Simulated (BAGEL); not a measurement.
**HF/6-31G(d) (density fitting with cc-pvqz-jkfit, spherical functions) run of C3H8Si (SMILES CC(C)[SiH])**

What is the energy change on altering one bond length of C3H8Si at HF/6-31G* (density fitting with cc-pvqz-jkfit, spherical functions)? 

The calculation is run with BAGEL 1.2.2.

4 further runs of the same task are left out: 4 set aside as unsound or not needed.

### Step 1. The system as given

C3H8Si: 12 atoms, total charge 0, spin state singlet. As SMILES, `CC(C)[SiH]`. The shape is that of a PBE0-D4/def2-TZVP optimisation. This is one conformer, not always the lowest.

Bond lengths: C1–C2 1.513 Å, C2–C3 1.532 Å, C2–Si4 1.900 Å, C1–H5 1.093 Å, C1–H6 1.093 Å, C1–H7 1.096 Å, C2–H8 1.091 Å, C3–H9 1.089 Å, C3–H10 1.146 Å, C3–H11 1.090 Å, Si4–H12 1.529 Å. Some angles: C1–C2–C3 114.4°, C1–C2–Si4 122.7°, C3–C2–Si4 84.0°, C1–C2–H8 111.2°, C3–C2–H8 110.2°, Si4–C2–H8 111.4°, C2–C1–H5 111.1°, C2–C1–H6 110.7°, C2–C1–H7 112.0°, C2–C3–H9 112.0°.

### Step 2. A single-point energy at HF/6-31G(d) (density fitting with cc-pvqz-jkfit, spherical functions)

job.json

```json
{ "bagel": [

{
  "title": "molecule",
  "basis": "6-31gs.json",
  "df_basis": "cc-pvqz-jkfit",
  "angstrom": true,
  "geometry": [
    { "atom": "C", "xyz": [   -0.253100,    0.907000,   -1.062800 ] },
    { "atom": "C", "xyz": [    0.097600,   -0.436300,   -0.460200 ] },
    { "atom": "C", "xyz": [    0.789900,   -0.357500,    0.904100 ] },
    { "atom": "Si", "xyz": [   -1.169000,   -1.505700,    0.467600 ] },
    { "atom": "H", "xyz": [   -0.840100,    0.787500,   -1.976500 ] },
    { "atom": "H", "xyz": [   -0.850600,    1.498900,   -0.364400 ] },
    { "atom": "H", "xyz": [    0.640200,    1.486400,   -1.322400 ] },
    { "atom": "H", "xyz": [    0.694200,   -1.034400,   -1.150400 ] },
    { "atom": "H", "xyz": [    0.750400,    0.645900,    1.325000 ] },
    { "atom": "H", "xyz": [    0.284700,   -1.010900,    1.698600 ] },
    { "atom": "H", "xyz": [    1.807500,   -0.747500,    0.908500 ] },
    { "atom": "H", "xyz": [   -1.874800,   -0.288600,    1.067000 ] }
  ]
},
{ "title": "hf" },
{ "title": "print", "file": "orbitals.molden", "orbitals": true }

]}
```

The basis set 6-31G* is read from a file made from the Basis Set Exchange's data (not shown).

Command:

```console
$ BAGEL_NUM_THREADS=1 BAGEL job.json > job.out
```

Log:

```text
* using 1 threads per process

  ===============================================================
  ===============================================================

  *** Geometry ***

  { "atom" : "C", "xyz" : [     -0.478290,      1.713982,     -2.008401 ] },
  { "atom" : "C", "xyz" : [      0.184437,     -0.824488,     -0.869652 ] },
  { "atom" : "C", "xyz" : [      1.492695,     -0.675577,      1.708501 ] },
  { "atom" : "Si", "xyz" : [     -2.209090,     -2.845361,      0.883636 ] },
  { "atom" : "H", "xyz" : [     -1.587559,      1.488159,     -3.735044 ] },
  { "atom" : "H", "xyz" : [     -1.607401,      2.832510,     -0.688616 ] },
  { "atom" : "H", "xyz" : [      1.209803,      2.808889,     -2.498974 ] },
  { "atom" : "H", "xyz" : [      1.311848,     -1.954733,     -2.173941 ] },
  { "atom" : "H", "xyz" : [      1.418050,      1.220574,      2.503887 ] },
  { "atom" : "H", "xyz" : [      0.538005,     -1.910324,      3.209889 ] },
  { "atom" : "H", "xyz" : [      3.415680,     -1.412570,      1.716816 ] },
  { "atom" : "H", "xyz" : [     -3.542859,     -0.545375,      2.016338 ] },

  Number of auxiliary basis functions:      874

  Since a DF basis is specified, we compute 2- and 3-index integrals:
    o Being stored without compression. Storage requirement is 0.040 GB

  Number of basis functions:       76
  Number of electrons      :       40

    * METHOD: MOLECULE                             0.63

  *** RHF ***

  === Nuclear Repulsion ===
   159.9909730786

      * DIIS with orbital gradients will be used.

  === RHF iteration (6-31gs.json) ===
      0       -406.97669714          0.01508194           0.09
      1       -407.07415459          0.00665061           0.09
      2       -407.09374608          0.00188467           0.09
      3       -407.09579475          0.00026938           0.08
      4       -407.09586110          0.00010474           0.08
      5       -407.09587778          0.00003136           0.08
      6       -407.09587987          0.00001096           0.09
      7       -407.09588016          0.00000380           0.09
      8       -407.09588019          0.00000138           0.09
      9       -407.09588019          0.00000051           0.09
     10       -407.09588020          0.00000019           0.09
     11       -407.09588020          0.00000008           0.09
     12       -407.09588020          0.00000002           0.08
     13       -407.09588020          0.00000001           0.09
    * SCF iteration converged.

    * Permanent dipole moment:
           (   -0.534632,    -0.487960,     0.100096) a.u.

    * METHOD: HF                                   1.40

    * METHOD: PRINT                                0.01

  ===============================================================
```

It took 2.3 s on 1 thread of Intel Xeon 6975P-C (Granite Rapids), shared host; peak memory 0.17 GiB.

### Step 3. The distorted shape

input.json

```json
{ "bagel": [

{
  "title": "molecule",
  "basis": "6-31gs.json",
  "df_basis": "cc-pvqz-jkfit",
  "angstrom": true,
  "geometry": [
    { "atom": "C", "xyz": [      -0.041357,       0.541865,      -1.242623 ] },
    { "atom": "C", "xyz": [       0.309343,      -0.801435,      -0.640023 ] },
    { "atom": "C", "xyz": [       1.001643,      -0.722635,       0.724277 ] },
    { "atom": "Si", "xyz": [      -0.957257,      -1.870835,       0.287777 ] },
    { "atom": "H", "xyz": [      -0.628357,       0.422365,      -2.156323 ] },
    { "atom": "H", "xyz": [      -0.638857,       1.133765,      -0.544223 ] },
    { "atom": "H", "xyz": [       0.851943,       1.121265,      -1.502223 ] },
    { "atom": "H", "xyz": [       0.905943,      -1.399535,      -1.330223 ] },
    { "atom": "H", "xyz": [       0.962143,       0.280765,       1.145177 ] },
    { "atom": "H", "xyz": [       0.496443,      -1.376035,       1.518777 ] },
    { "atom": "H", "xyz": [       2.019243,      -1.112635,       0.728677 ] },
    { "atom": "H", "xyz": [      -1.874800,      -0.288600,       1.067000 ] }
  ]
},

{ "title": "hf" },

{ "title": "print", "file": "orbitals.molden", "orbitals": true }

]}
```

The basis set 6-31G* is read from a file made from the Basis Set Exchange's data (not shown).

Command:

```console
$ BAGEL_NUM_THREADS=1 BAGEL input.json > input.out
```

Log:

```text
* using 1 threads per process

  ===============================================================
  ===============================================================

  *** Geometry ***

  { "atom" : "C", "xyz" : [     -0.078153,      1.023976,     -2.348217 ] },
  { "atom" : "C", "xyz" : [      0.584574,     -1.514493,     -1.209468 ] },
  { "atom" : "C", "xyz" : [      1.892831,     -1.365582,      1.368685 ] },
  { "atom" : "Si", "xyz" : [     -1.808954,     -3.535366,      0.543820 ] },
  { "atom" : "H", "xyz" : [     -1.187423,      0.798154,     -4.074860 ] },
  { "atom" : "H", "xyz" : [     -1.207265,      2.142505,     -1.028432 ] },
  { "atom" : "H", "xyz" : [      1.609939,      2.118884,     -2.838790 ] },
  { "atom" : "H", "xyz" : [      1.711984,     -2.644738,     -2.513757 ] },
  { "atom" : "H", "xyz" : [      1.818187,      0.530569,      2.164071 ] },
  { "atom" : "H", "xyz" : [      0.938141,     -2.600329,      2.870073 ] },
  { "atom" : "H", "xyz" : [      3.815816,     -2.102575,      1.377000 ] },
  { "atom" : "H", "xyz" : [     -3.542859,     -0.545375,      2.016338 ] },

  Number of auxiliary basis functions:      874

  Since a DF basis is specified, we compute 2- and 3-index integrals:
    o Being stored without compression. Storage requirement is 0.040 GB

  Number of basis functions:       76
  Number of electrons      :       40

    * METHOD: MOLECULE                             0.63

  *** RHF ***

  === Nuclear Repulsion ===
   158.5152670340

      * DIIS with orbital gradients will be used.

  === RHF iteration (6-31gs.json) ===
      0       -406.93591460          0.01505872           0.09
      1       -407.03653074          0.00678655           0.09
      2       -407.05687737          0.00183927           0.10
      3       -407.05893840          0.00028758           0.09
      4       -407.05901344          0.00010702           0.09
      5       -407.05903086          0.00003039           0.09
      6       -407.05903276          0.00000910           0.09
      7       -407.05903293          0.00000353           0.09
      8       -407.05903296          0.00000128           0.09
      9       -407.05903296          0.00000049           0.09
     10       -407.05903296          0.00000019           0.09
     11       -407.05903296          0.00000007           0.09
     12       -407.05903296          0.00000002           0.09
     13       -407.05903296          0.00000001           0.09
    * SCF iteration converged.

    * Permanent dipole moment:
           (   -0.863676,    -0.078089,     0.339500) a.u.

    * METHOD: HF                                   1.45

    * METHOD: PRINT                                0.01

  ===============================================================
```

Wall time 2.4 s (1 thread of Intel Xeon 6975P-C (Granite Rapids), shared host); peak memory 0.17 GiB.

### Step 4. Results

Level: HF/6-31G* (density fitting with cc-pvqz-jkfit, spherical functions).

| quantity | value |
| --- | --- |
| first shape: total energy | -407.09588 Eh |
| first shape: dipole moment | 1.86 D |
| first shape: HOMO energy | -8.39 eV |
| first shape: LUMO energy | 1.98 eV |
| first shape: HOMO–LUMO gap | 10.37 eV |
| distorted shape: total energy | -407.05903 Eh |
| distorted shape: dipole moment | 2.37 D |
| distorted shape: HOMO energy | -8.51 eV |
| distorted shape: LUMO energy | 1.74 eV |
| distorted shape: HOMO–LUMO gap | 10.26 eV |
| energy change with the Si4–H12 bond stretched from 1.529 to 1.988 Å | 1.003 eV |

In words: With the Si4–H12 bond stretched from 1.529 to 1.988 Å the energy rises by 1.00 eV (23 kcal/mol). The first shape isn't relaxed at this level, so the change isn't measured from a minimum.
